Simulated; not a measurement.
# AlAg2: candidate structures, part 3 of 3

2 trial structures of AlAg2 are relaxed, then compared.

DFT PBE, scalar-relativistic, plane waves, PAW. Earlier steps stand in the parts before.

## (9) The relaxation (candidate B)

input.yaml

```yaml
crystal:
  lattice:
    - [4.7051404938, 0.0, 0.0]
    - [-2.3525702469, 4.074771196, 0.0]
    - [0.0, 0.0, 2.7693905488]
  atoms:
    - { symbol: Al, position: [0.0, 0.0, 0.0] }
    - { symbol: Ag, position: [0.3333333333, 0.6666666667, 0.5] }
    - { symbol: Ag, position: [0.6666666667, 0.3333333333, 0.5] }
basis:
  ecutwfc: 420
kpoints:
  mp_grid: { grid: [12, 12, 16] }
hamiltonian:
  xc: pbe
scf:
  occupations: { method: gaussian, width: 0.1 }
output:
  forces: true
  stress: true
  eigenvalues: true
relax:
  adjacent_minimum: "off"
  f_tol: 0.01
  max_steps: 80
  cell: { stress_tol: 0.05 }
```

Started as:

```bash
$ dft run input.yaml --threads 1 --pin off --max-ram 2560MiB --backend cpu --events-out ev --progress --plain --runs-dir out
```

Log, shortened:

```text
Warning: RAYON_NUM_THREADS=1 ignored (pool sized by the plan → 1); use --threads N
[...]
Pseudopotentials: kind: paw
Pseudopotential: Al, paw, valence charge 3, recommended cutoff 420 eV (normal), Al.paw
Pseudopotential: Ag, paw, valence charge 19, recommended cutoff 420 eV (normal), Ag.paw
Functional definition: PBE
[...]
Crystal: 3 atoms, lattice volume = 53.096 Å³
[...]
  F+E_penalty+E_count = -15718.41872829 eV   max|allowed force component| = 4.318e-17 eV/Å   (the final SCF, on the basis selected at the relaxed cell)
  cell:  # Å, volume = 52.8325 Å³
    - [4.688997202125445, 0.0, 0.0]
    - [-2.3444986010627225, 4.060790695314791, 0.0]
    - [0.0, 0.0, 2.774667789359922]
  atoms:
    - { symbol: Al, position: [2.8792674642666534e-35, -7.089710753366306e-35, 0.0] }
    - { symbol: Ag, position: [0.3333333333333333, 0.6666666666666666, 0.5] }
    - { symbol: Ag, position: [0.6666666666666666, 0.3333333333333333, 0.5] }
```

Wall time 47 s (1 thread of Arm Neoverse V1, shared host); peak memory 0.45 GiB.

Step by step:

```
step  E - E(step 1) (eV/cell)  largest force component (eV/Å)  pressure (GPa)  volume (Å³)
   1                   0.0000                          0.0000           -0.41        53.10
   2                  -0.0008                          0.0000            0.26        52.67
   3                  -0.0009                          0.0000           -0.01        52.83
   4                  -0.0008                          0.0000           -0.01        52.83
```

Step 1 is the start. Step 4 repeats the geometry before it on a plane-wave basis chosen anew for that cell, so its energy need not be comparable with the rows above.

|  | before | after | change |
| --- | --- | --- | --- |
| a (Å) | 4.705 | 4.689 | -0.3 % |
| b (Å) | 4.705 | 4.689 | -0.3 % |
| c (Å) | 2.769 | 2.775 | +0.2 % |
| volume (Å³/atom) | 17.70 | 17.61 | -0.5 % |
| shortest distance (Å) | 2.717 | 2.707 | -0.3 % |
| space group (0.01 Å) | P6/mmm | P6/mmm | same |

Forces and stress were held to the start's 24 operations: a distortion of lower symmetry was not tested.

## (10) What came out

What follows sums up all 3 parts.

Formation energies count from the elements, computed with the same settings in runs not shown here.

```
candidate                         start  space group at the end  atoms  volume (Å³/atom)  energy above the lowest (meV/atom)  gap on the mesh (eV)  formation energy (eV/atom)
        A  TbCd2 type (P6/mmm, No. 191)                  P6/mmm      3             17.61                                 0.0                  0.00                      +0.063
        B  Li2Pt type (P6/mmm, No. 191)                  P6/mmm      3             17.61                                 0.0                  0.00                      +0.063
```

**Reading.** A and B end within 0.1 meV/atom of each other in the same space group, most likely the same structure. Other structures, not tried here, may lie lower. The lowest formation energy here, +0.06 eV/atom, is positive, so the elements lie lower than the structures tried; another structure of the compound can lie lower.
